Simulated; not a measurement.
# P: a trial structure relaxed, part 2 of 4

The task: take a trial cell of P to zero force and stress.

DFT PBE, scalar-relativistic, plane waves, PAW.

**3. Coarse relaxation**

input.yaml

```yaml
crystal:
  lattice:
    - [3.46435671, -5.07570953, 0.0]
    - [3.46435671, 5.07570953, 0.0]
    - [0.0, 0.0, 3.3361653]
  atoms:
    - { symbol: P, position: [0.5864487, 0.4135513, 0.83723204] }
    - { symbol: P, position: [0.9135513, 0.0864487, 0.33723204] }
    - { symbol: P, position: [0.44074576, 0.05925424, 0.75] }
    - { symbol: P, position: [0.05925424, 0.44074576, 0.25] }
    - { symbol: P, position: [0.55925424, 0.94074576, 0.25] }
    - { symbol: P, position: [0.94074576, 0.55925424, 0.75] }
    - { symbol: P, position: [0.0864487, 0.9135513, 0.66276796] }
    - { symbol: P, position: [0.4135513, 0.5864487, 0.16276796] }
basis:
  ecutwfc: 420
kpoints:
  mp_grid: { grid: [4, 4, 6] }
hamiltonian:
  xc: pbe
scf:
  occupations: { method: gaussian, width: 0.1 }
  lower_state_search: "off"
output:
  forces: true
  stress: true
  eigenvalues: true
relax:
  adjacent_minimum: "off"
  f_tol: 0.04
  max_steps: 70
  cell: { stress_tol: 0.4 }
```

The run is started by

```console
$ dft run input.yaml --threads 1 --pin off --max-ram 2560MiB --backend cpu --events-out ev --progress --plain --runs-dir out
```

The program printed:

```text
Warning: RAYON_NUM_THREADS=1 ignored (pool sized by the plan → 1); use --threads N
Engine: dft, aarch64-unknown-linux-gnu
Pseudopotentials: kind: paw
Pseudopotential: P, paw, valence charge 5, recommended cutoff 420 eV (normal), P.paw
Functional definition: PBE
  parameter kappa = 0.804
  parameter beta = 0.06672455060314922
  exchange = pbe_x(kappa = kappa, mu = beta*pi^2/3)
  correlation = pbe_c(beta = beta)
Crystal: 8 atoms, lattice volume = 117.327 Å³
Basis set: ecut = 420 eV, 2297 PW (Γ), exchange–correlation on 90×90×48 points (8 copies of the dense FFT grid, shifted against one another)
Bands: 28, of which v1, the nominal top of the filled ones, is band 20 counted from 1 (19 counted from 0)
Symmetry: 8 space group operations
Space group: Cmce (ITA 64), of the structure as read, at distance tolerance 4.9e-5 Å
k-points: 28 of 96
Non-local potential: P, projectors of the file, l = 0: 2, l = 1: 2, l = 2: 2
PAW form: soft (Blöchl's): semilocal exchange-correlation on the pseudo side does not see the compensation charge
PAW one-centre angular grid: P, 110 points (default); XC on 64 Gauss nodes
Initial density: superposition of atomic densities (neutral atoms: chi_scale 0, normalization atom), corrected by the library's trained network
Initial wavefunctions: pseudopotential atomic-orbital guess
Functional: x = pbe(κ = 0.804, μ = 0.2195149727645171), c = pbe(β = 0.06672455060314922)
SCF iter   1: F=—  HF=-6036.712750 eV  |F-HF|=—  |Δ(HF+E_count)|=         —  Δρ=4.82e-3  dr2=2.35e-2  ethr=1.77e-3  ⟨swp⟩=9.4  Hψ=5241  notcnv=0
preconditioner: auto → Kerker (q_TF=auto, 2.280 Å⁻¹)  [metal: Δε(μ)=0.014 eV  Ē_g=9.859 eV  σ=0.100 eV  W_gap=0.08  n_scr=30 (ndim 8)  ℏωp=21.7 eV  f_vac=0.000  D(μ)=5.51/eV (n_scr^D=56)]
SCF iter   2: F=—  HF=-6036.709146 eV  |F-HF|=—  |Δ(HF+E_count)|=   3.60e-3  Δρ=2.93e-3  dr2=8.69e-3  ethr=5.87e-5  ⟨swp⟩=2.0  Hψ=1284  notcnv=0  defer=1
SCF iter   3: F=—  HF=-6036.709370 eV  |F-HF|=—  |Δ(HF+E_count)|=   2.24e-4  Δρ=4.17e-4  dr2=2.95e-4  ethr=2.17e-5  ⟨swp⟩=2.4  Hψ=1262  notcnv=0  defer=1
SCF iter   4: F=—  HF=-6036.709378 eV  |F-HF|=—  |Δ(HF+E_count)|=   8.21e-6  Δρ=1.67e-4  dr2=4.42e-5  ethr=7.37e-7  ⟨swp⟩=2.8  Hψ=1417  notcnv=0  defer=1
SCF iter   5: F=—  HF=-6036.709381 eV  |F-HF|=—  |Δ(HF+E_count)|=   3.48e-6  Δρ=4.02e-5  dr2=2.90e-6  ethr=1.11e-7  ⟨swp⟩=2.8  Hψ=1323  notcnv=0  defer=1
SCF iter   6: F=—  HF=-6036.709382 eV  |F-HF|=—  |Δ(HF+E_count)|=   8.04e-7  Δρ=1.09e-5  dr2=2.32e-7  ethr=7.25e-9  ⟨swp⟩=2.8  Hψ=1299  notcnv=0  defer=1
SCF iter   7: F=-6036.709382 eV  HF=-6036.709382 eV  |F-HF|=4.95e-9  |Δ(HF+E_count)|=   4.74e-8  Δρ=2.64e-6  dr2=1.60e-8  ethr=2.50e-10  ⟨swp⟩=11.6  Hψ=4327  notcnv=0
SCF 1 converged in 7 iterations: F = -6036.709382 eV  dr2 = 1.60e-8
relax step   1: F+E_penalty+E_count = -6036.70938224 eV  Δ(F+E_penalty+E_count) = +0.000e0 eV  max|allowed force component| = 9.748e-1 eV/Å  Δτ_max = 0.0000 Å  P = +34.492 GPa  Ω = 117.327 Å³  (7 SCF iters, dr2 threshold 1.00e-7 eV, accepted)
Crystal: 8 atoms, lattice volume = 133.972 Å³
Basis set: ecut = 420 eV, 2607 PW (Γ), exchange–correlation on 90×90×48 points (8 copies of the dense FFT grid, shifted against one another)
Initial density: handed on by an earlier stage of this run
Initial wavefunctions: those handed on with the density
iter 1 solved again at ethr=6.75e-4 eV; its pass at ethr=3.10e-3 eV (dr2=2.70e-1 eV) is discarded
SCF iter   1: F=—  HF=-6039.478280 eV  |F-HF|=—  |Δ(HF+E_count)|=         —  Δρ=1.21e-2  dr2=2.70e-1  ethr=6.75e-4  ⟨swp⟩=1.1  Hψ=5667  notcnv=0
preconditioner: auto → Kerker (q_TF=auto, 2.230 Å⁻¹)  [metal: Δε(μ)=0.008 eV  Ē_g=9.182 eV  σ=0.100 eV  W_gap=0.05  n_scr=30 (ndim 8)  ℏωp=20.3 eV  f_vac=0.000  D(μ)=6.09/eV (n_scr^D=56)]
SCF iter   2: F=—  HF=-6039.424640 eV  |F-HF|=—  |Δ(HF+E_count)|=   5.36e-2  Δρ=7.10e-3  dr2=8.91e-2  ethr=6.75e-4  ⟨swp⟩=1.3  Hψ=825  notcnv=0
SCF iter   3: F=—  HF=-6039.402138 eV  |F-HF|=—  |Δ(HF+E_count)|=   2.25e-2  Δρ=1.05e-3  dr2=1.90e-3  ethr=2.23e-4  ⟨swp⟩=2.9  Hψ=1399  notcnv=0
SCF iter   4: F=—  HF=-6039.402581 eV  |F-HF|=—  |Δ(HF+E_count)|=   4.43e-4  Δρ=3.57e-4  dr2=4.10e-4  ethr=4.76e-6  ⟨swp⟩=2.5  Hψ=1247  notcnv=0
SCF iter   5: F=—  HF=-6039.402666 eV  |F-HF|=—  |Δ(HF+E_count)|=   8.51e-5  Δρ=1.06e-4  dr2=2.25e-5  ethr=1.02e-6  ⟨swp⟩=2.5  Hψ=1391  notcnv=0
SCF iter   6: F=—  HF=-6039.402676 eV  |F-HF|=—  |Δ(HF+E_count)|=   9.70e-6  Δρ=2.43e-5  dr2=1.28e-6  ethr=5.62e-8  ⟨swp⟩=2.4  Hψ=1406  notcnv=0
SCF iter   7: F=-6039.402676 eV  HF=-6039.402676 eV  |F-HF|=6.28e-8  |Δ(HF+E_count)|=   2.79e-7  Δρ=8.11e-6  dr2=1.79e-7  ethr=2.00e-9  ⟨swp⟩=9.3  Hψ=4260  notcnv=0
SCF 2 converged in 7 iterations: F = -6039.402676 eV  dr2 = 1.79e-7
relax step   2: F+E_penalty+E_count = -6039.40267638 eV  Δ(F+E_penalty+E_count) = -2.693e0 eV  max|allowed force component| = 6.842e-1 eV/Å  Δτ_max = 0.0475 Å  P = +15.176 GPa  Ω = 133.972 Å³  energy of the carried Pulay correction = -3.881e-3 eV  (7 SCF iters, dr2 threshold 8.00e-7 eV, accepted)
Crystal: 8 atoms, lattice volume = 148.176 Å³
Basis set: ecut = 420 eV, 2893 PW (Γ), exchange–correlation on 90×90×48 points (8 copies of the dense FFT grid, shifted against one another)
iter 1 solved again at ethr=2.66e-4 eV; its pass at ethr=3.10e-3 eV (dr2=1.06e-1 eV) is discarded
SCF iter   1: F=—  HF=-6040.737535 eV  |F-HF|=—  |Δ(HF+E_count)|=         —  Δρ=8.90e-3  dr2=1.07e-1  ethr=2.66e-4  ⟨swp⟩=1.7  Hψ=5598  notcnv=0
preconditioner: auto → Kerker (q_TF=auto, 2.193 Å⁻¹)  [metal: Δε(μ)=0.008 eV  Ē_g=8.718 eV  σ=0.100 eV  W_gap=0.05  n_scr=30 (ndim 8)  ℏωp=19.3 eV  f_vac=0.000  D(μ)=6.59/eV (n_scr^D=60)]
SCF iter   2: F=—  HF=-6040.720878 eV  |F-HF|=—  |Δ(HF+E_count)|=   1.67e-2  Δρ=5.30e-3  dr2=3.92e-2  ethr=2.66e-4  ⟨swp⟩=1.1  Hψ=800  notcnv=0
SCF iter   3: F=—  HF=-6040.713879 eV  |F-HF|=—  |Δ(HF+E_count)|=   7.00e-3  Δρ=6.97e-4  dr2=9.12e-4  ethr=9.80e-5  ⟨swp⟩=2.5  Hψ=1342  notcnv=0
SCF iter   4: F=—  HF=-6040.714174 eV  |F-HF|=—  |Δ(HF+E_count)|=   2.95e-4  Δρ=2.44e-4  dr2=1.91e-4  ethr=2.28e-6  ⟨swp⟩=2.2  Hψ=1122  notcnv=0
SCF iter   5: F=—  HF=-6040.714237 eV  |F-HF|=—  |Δ(HF+E_count)|=   6.24e-5  Δρ=7.66e-5  dr2=1.62e-5  ethr=4.79e-7  ⟨swp⟩=2.5  Hψ=1368  notcnv=0
SCF iter   6: F=—  HF=-6040.714245 eV  |F-HF|=—  |Δ(HF+E_count)|=   8.00e-6  Δρ=1.78e-5  dr2=1.07e-6  ethr=4.04e-8  ⟨swp⟩=2.2  Hψ=1332  notcnv=0
SCF iter   7: F=-6040.714245 eV  HF=-6040.714245 eV  |F-HF|=1.06e-8  |Δ(HF+E_count)|=   3.69e-7  Δρ=4.10e-6  dr2=4.19e-8  ethr=2.00e-9  ⟨swp⟩=8.3  Hψ=3939  notcnv=0
SCF 3 converged in 7 iterations: F = -6040.714245 eV  dr2 = 4.19e-8
relax step   3: F+E_penalty+E_count = -6040.71424505 eV  Δ(F+E_penalty+E_count) = -1.312e0 eV  max|allowed force component| = 5.274e-1 eV/Å  Δτ_max = 0.1263 Å  P = +5.235 GPa  Ω = 148.176 Å³  energy of the carried Pulay correction = -6.811e-3 eV  (7 SCF iters, dr2 threshold 8.00e-7 eV, accepted)
[... from here on, the SCF cycles and remarks between the steps are left out ...]
relax step   4: F+E_penalty+E_count = -6041.35686326 eV  Δ(F+E_penalty+E_count) = -6.426e-1 eV  max|allowed force component| = 3.374e-1 eV/Å  Δτ_max = 0.1594 Å  P = +0.515 GPa  Ω = 156.608 Å³  energy of the carried Pulay correction = -8.409e-3 eV  (7 SCF iters, dr2 threshold 8.00e-7 eV, accepted)
relax step   5: F+E_penalty+E_count = -6041.83016275 eV  Δ(F+E_penalty+E_count) = -4.733e-1 eV  max|allowed force component| = 5.148e-1 eV/Å  Δτ_max = 0.0729 Å  P = -1.434 GPa  Ω = 158.485 Å³  energy of the carried Pulay correction = -8.752e-3 eV  (6 SCF iters, dr2 threshold 8.00e-7 eV, accepted)
relax step   6: F+E_penalty+E_count = -6042.27124014 eV  Δ(F+E_penalty+E_count) = -4.411e-1 eV  max|allowed force component| = 6.775e-1 eV/Å  Δτ_max = 0.0086 Å  P = -2.585 GPa  Ω = 156.200 Å³  energy of the carried Pulay correction = -8.334e-3 eV  (6 SCF iters, dr2 threshold 8.00e-7 eV, accepted)
relax step   7: F+E_penalty+E_count = -6042.36699796 eV  Δ(F+E_penalty+E_count) = -9.576e-2 eV  max|allowed force component| = 7.146e-1 eV/Å  Δτ_max = 0.0752 Å  P = -0.646 GPa  Ω = 149.343 Å³  energy of the carried Pulay correction = -7.038e-3 eV  (7 SCF iters, dr2 threshold 8.00e-7 eV, accepted)
relax step   8: F+E_penalty+E_count = -6042.59000933 eV  Δ(F+E_penalty+E_count) = -2.230e-1 eV  max|allowed force component| = 1.020e-1 eV/Å  Δτ_max = 0.0548 Å  P = +0.479 GPa  Ω = 144.342 Å³  energy of the carried Pulay correction = -6.051e-3 eV  (6 SCF iters, dr2 threshold 8.00e-7 eV, accepted)
relax step   9: F+E_penalty+E_count = -6042.60079689 eV  Δ(F+E_penalty+E_count) = -1.079e-2 eV  max|allowed force component| = 8.160e-2 eV/Å  Δτ_max = 0.0053 Å  P = -0.661 GPa  Ω = 144.671 Å³  energy of the carried Pulay correction = -6.117e-3 eV  (4 SCF iters, dr2 threshold 8.00e-7 eV, accepted)
relax step  10: F+E_penalty+E_count = -6042.61045782 eV  Δ(F+E_penalty+E_count) = -9.661e-3 eV  max|allowed force component| = 1.633e-3 eV/Å  Δτ_max = 0.0123 Å  P = -0.042 GPa  Ω = 145.226 Å³  energy of the carried Pulay correction = -6.228e-3 eV  (6 SCF iters, dr2 threshold 8.00e-7 eV, accepted)
relax step  11: F+E_penalty+E_count = -6042.78268307 eV  Δ(F+E_penalty+E_count) = -1.722e-1 eV  max|allowed force component| = 1.034e-2 eV/Å  Δτ_max = 0.0000 Å  P = +1.083 GPa  Ω = 145.226 Å³  stress off target by 2.96e0 GPa  SCF on the basis re-selected at this cell (its energy is not comparable with the rows above)  (5 SCF iters)
relax step  12: F+E_penalty+E_count = -6042.80369705 eV  Δ(F+E_penalty+E_count) = -2.101e-2 eV  max|allowed force component| = 1.024e-2 eV/Å  Δτ_max = 0.0161 Å  P = +0.664 GPa  Ω = 147.195 Å³  energy of the carried Pulay correction = -2.738e-4 eV  (6 SCF iters, dr2 threshold 8.00e-7 eV, accepted)
relax step  13: F+E_penalty+E_count = -6042.80797996 eV  Δ(F+E_penalty+E_count) = -4.283e-3 eV  max|allowed force component| = 5.396e-2 eV/Å  Δτ_max = 0.0133 Å  P = +0.010 GPa  Ω = 152.086 Å³  energy of the carried Pulay correction = -1.289e-3 eV  (5 SCF iters, dr2 threshold 8.00e-7 eV, accepted)
relax step  14: F+E_penalty+E_count = -6042.80763720 eV  Δ(F+E_penalty+E_count) = +3.428e-4 eV  max|allowed force component| = 8.791e-2 eV/Å  Δτ_max = 0.0118 Å  P = -0.589 GPa  Ω = 151.410 Å³  energy of the carried Pulay correction = -1.135e-3 eV  (5 SCF iters, dr2 threshold 8.00e-7 eV, rejected (line search))
relax step  15: F+E_penalty+E_count = -6042.81144171 eV  Δ(F+E_penalty+E_count) = -3.462e-3 eV  max|allowed force component| = 4.354e-3 eV/Å  Δτ_max = 0.0048 Å  P = -0.089 GPa  Ω = 151.482 Å³  energy of the carried Pulay correction = -1.145e-3 eV  (6 SCF iters, accepted)
Basis set: ecut = 420 eV, 2975 PW (Γ), exchange–correlation on 108×108×48 points (8 copies of the dense FFT grid, shifted against one another)
iter 1 solved again at ethr=1.32e-7 eV; its pass at ethr=3.10e-3 eV (dr2=5.27e-5 eV) is discarded
SCF iter   1: F=—  HF=-6042.812820 eV  |F-HF|=—  |Δ(HF+E_count)|=         —  Δρ=3.95e-5  dr2=2.16e-7  ethr=1.32e-7  ⟨swp⟩=4.2  Hψ=7415  notcnv=0
preconditioner: auto → Resta (q_TF=auto, 2.185 Å⁻¹)  ε∞=5.9  [insulator: Δε(μ)=0.199 eV  Ē_g=8.641 eV  σ=0.100 eV  W_gap=0.57  n_scr=32 (ndim 8)  ℏωp=19.1 eV  f_vac=0.000  D(μ)=1.58/eV (n_scr^D=6)  ε∞_Penn≈5.9]
SCF iter   2: F=—  HF=-6042.812813 eV  |F-HF|=—  |Δ(HF+E_count)|=   6.73e-6  Δρ=2.09e-5  dr2=6.21e-8  ethr=5.40e-10  ⟨swp⟩=2.9  Hψ=1494  notcnv=0
SCF iter   3: F=-6042.812814 eV  HF=-6042.812814 eV  |F-HF|=2.12e-10  |Δ(HF+E_count)|=   7.97e-7  Δρ=6.01e-7  dr2=2.29e-10  ethr=1.28e-11  ⟨swp⟩=7.6  Hψ=4473  notcnv=0
SCF 16 converged in 3 iterations: F = -6042.812814 eV  dr2 = 2.29e-10
relax step  16: F+E_penalty+E_count = -6042.81281411 eV  Δ(F+E_penalty+E_count) = -1.372e-3 eV  max|allowed force component| = 4.235e-3 eV/Å  Δτ_max = 0.0000 Å  P = -0.083 GPa  Ω = 151.482 Å³  stress off target by 2.12e-1 GPa  SCF on the basis re-selected at this cell (its energy is not comparable with the rows above)  (3 SCF iters)
basis re-selected at this cell: Δ(F+E_penalty+E_count) = -1.372e-3 eV, ΔP = +0.005 GPa vs the last step (what re-selecting the basis moved, of the pressure what is left beyond the Pulay correction that the steps carried, after the strain that the cell walked since its last selection, with what the two solves' SCF thresholds leave and, on support functions, any second-order correction that the steps lacked; it is no measure of the basis error at this ecutwfc). The dense FFT grid was sized anew with the basis: this SCF ran on 54×54×24 points, the steps before it on 50×50×24, so part of this shift can come from that change (see relax.cell in the input reference). This SCF's stress stands 2.12e-1 GPa from its target on what of the cell is left free (relax.cell.stress_tol is 4.00e-1 GPa) and its largest allowed force component is 4.23e-3 eV/Å (relax.f_tol is 4.00e-2 eV/Å): within both
SCF converged after 3 iterations
Free energy (F): -6042.812814 eV
Harris-Foulkes:  -6042.812814 eV  (|F-HF|=2.12e-10)
Internal energy: -6042.804915 eV  (E = F + TS)
E sigma→0 (E₀):  -6042.808865 eV
Entropy (-TS):   -0.007899 eV (-0.987 meV/atom)
Fermi energy:    7.589941 eV
--- Per-component energies (eV) ---
  E_band       = 41.462087
  E_kinetic    = 556.612376
  E_local      = -478.921924  (includes V_loc(G=0)·N_el)
  E_nonlocal   = 269.919880
  E_hartree    = 117.839484
  E_xc         = -488.480914
  E_vxc        = -481.924396  (∫ρ·V_xc dr)
  E_paw        = -4554.184797  (= ΣΔE_a)
  E_vpaw       = -59.902932  (= ΣTr[D̂ρ^β])
  E_aug_tail   = 0.000026  (compensation charges beyond the density's cutoff)
  E_ewald      = -1465.589046
  E_smearing   = -0.007899  (= −TS)
  E_closure    = -0.000000  (closes the sum)
  Σ components = -6042.812814   (vs F -6042.812814, Δ=0.00e0)
--- Forces (eV/Å), atoms counted from 1 ---
  atom   1  P      0.00000000    -0.00335495     0.00222819
  atom   2  P     -0.00000000     0.00335495     0.00222819
  atom   3  P      0.00000000     0.00423489     0.00000000
  atom   4  P      0.00000000    -0.00423489     0.00000000
  atom   5  P      0.00000000    -0.00423489     0.00000000
  atom   6  P      0.00000000     0.00423489     0.00000000
  atom   7  P      0.00000000    -0.00335495    -0.00222819
  atom   8  P     -0.00000000     0.00335495    -0.00222819
  max |Σ_I F_I| component: 8.67e-19 eV/Å
--- Stress (GPa, compression-positive) ---
       -0.147691       0.000000       0.000000
        0.000000      -0.212187       0.000000
        0.000000       0.000000       0.109443
  P = ⅓ Tr σ = -0.0835 GPa (-0.835 kbar)
--- Band table (eV; the first three rows and the last of 28) ---
  k-point 0: bands = ["-7.6904", "-6.1608", "-6.1604", "-5.6855", "-3.6706", "-1.6182", "-1.6181", "2.9248", "2.9624", "2.9624", "3.7358", "3.8679", "4.0627", "4.0630", "4.2728", "5.1806", "5.1812", "5.4940", "6.6747", "6.7047", "8.4689", "8.8751", "9.3759", "9.5862", "10.0682", "10.0687", "11.1450", "11.1452"]
  k-point 1: bands = ["-7.3568", "-5.8164", "-5.8160", "-5.3266", "-3.5644", "-1.4748", "-1.4746", "2.4180", "2.5262", "2.8425", "2.9959", "2.9959", "3.0378", "3.0381", "4.1356", "4.7751", "4.7751", "5.0490", "6.7015", "7.0230", "8.1979", "8.7140", "9.7991", "9.7992", "11.1769", "11.4692", "11.6370", "11.6371"]
  k-point 2: bands = ["-6.3892", "-4.8047", "-4.8042", "-4.2571", "-3.7259", "-1.6809", "-1.6808", "-0.1406", "0.6379", "1.3866", "1.3869", "2.1388", "2.7412", "2.7412", "4.8781", "5.7046", "5.7048", "5.8303", "6.5499", "7.4115", "7.9579", "8.4291", "8.4293", "8.8358", "9.5768", "9.5771", "10.4101", "10.4953"]
  k-point 27: bands = ["-4.8558", "-4.8558", "-3.2478", "-3.2478", "-3.2474", "-3.2474", "-2.8821", "-2.8821", "2.0134", "2.0134", "2.0667", "2.0667", "2.0668", "2.0668", "4.7118", "4.7118", "5.8880", "5.8880", "5.9109", "5.9109", "5.9111", "5.9111", "9.1950", "9.1950", "10.4492", "10.4492", "11.9119", "11.9119"]
--- Relaxed structure (14 steps of the walk, 13 accepted, 2 SCFs on fresh bases) ---
  F+E_penalty+E_count = -6042.81281411 eV   max|allowed force component| = 4.235e-3 eV/Å   (the final SCF, on the basis selected at the relaxed cell)
  cell:  # Å, volume = 151.4815 Å³
    - [3.530490070172844, -6.608476322007094, 0.0]
    - [3.530490070172844, 6.608476322007094, 0.0]
    - [0.0, 0.0, 3.246334861041343]
  atoms:
    - { symbol: P, position: [0.5569459628416042, 0.44305403715839614, 0.7499630896171188] }
    - { symbol: P, position: [0.9430540371583962, 0.05694596284160408, 0.24996308961711888] }
    - { symbol: P, position: [0.4430575520068944, 0.056942447993105716, 0.75] }
    - { symbol: P, position: [0.056942447993105716, 0.4430575520068944, 0.24999999999999997] }
    - { symbol: P, position: [0.5569424479931058, 0.9430575520068945, 0.24999999999999997] }
    - { symbol: P, position: [0.9430575520068945, 0.5569424479931058, 0.75] }
    - { symbol: P, position: [0.05694596284160408, 0.9430540371583962, 0.7500369103828812] }
    - { symbol: P, position: [0.44305403715839614, 0.5569459628416042, 0.2500369103828811] }
```

Wall time 1.9 min (1 thread of Arm Neoverse V1, shared host); peak memory 0.42 GiB.

Step by step:

```csv
step,energy from step 1 (eV/cell),largest force component (eV/Å),pressure (GPa),volume (Å³)
1,0.0000,0.9748,34.49,117.33
2,-2.6933,0.6842,15.18,133.97
3,-4.0049,0.5274,5.23,148.18
4,-4.6475,0.3374,0.52,156.61
5,-5.1208,0.5148,-1.43,158.49
6,-5.5619,0.6775,-2.59,156.20
7,-5.6576,0.7146,-0.65,149.34
8,-5.8806,0.1020,0.48,144.34
9,-5.8914,0.0816,-0.66,144.67
10,-5.9011,0.0016,-0.04,145.23
11,-6.0733,0.0103,1.08,145.23
12,-6.0943,0.0102,0.66,147.19
13,-6.0986,0.0540,0.01,152.09
14,-6.0983,0.0879,-0.59,151.41
15,-6.1021,0.0044,-0.09,151.48
16,-6.1034,0.0042,-0.08,151.48
```

Step 1 is the start. Steps 11, 16 each repeat the geometry before them on a plane-wave basis chosen anew, so the energy can jump there without any move. Step 14 was tried and not accepted.

Lengths and angles in the start's conventional setting:

|  | before | after | change |
| --- | --- | --- | --- |
| a (Å) | 6.929 | 7.061 | +1.9 % |
| b (Å) | 10.151 | 13.217 | +30.2 % |
| c (Å) | 3.336 | 3.246 | -2.7 % |
| volume (Å³/atom) | 14.67 | 18.94 | +29.1 % |
| shortest distance (Å) | 2.051 | 2.214 | +7.9 % |
| space group (0.01 Å) | Cmce | Imma | changed |

[end of part 2 of 4]
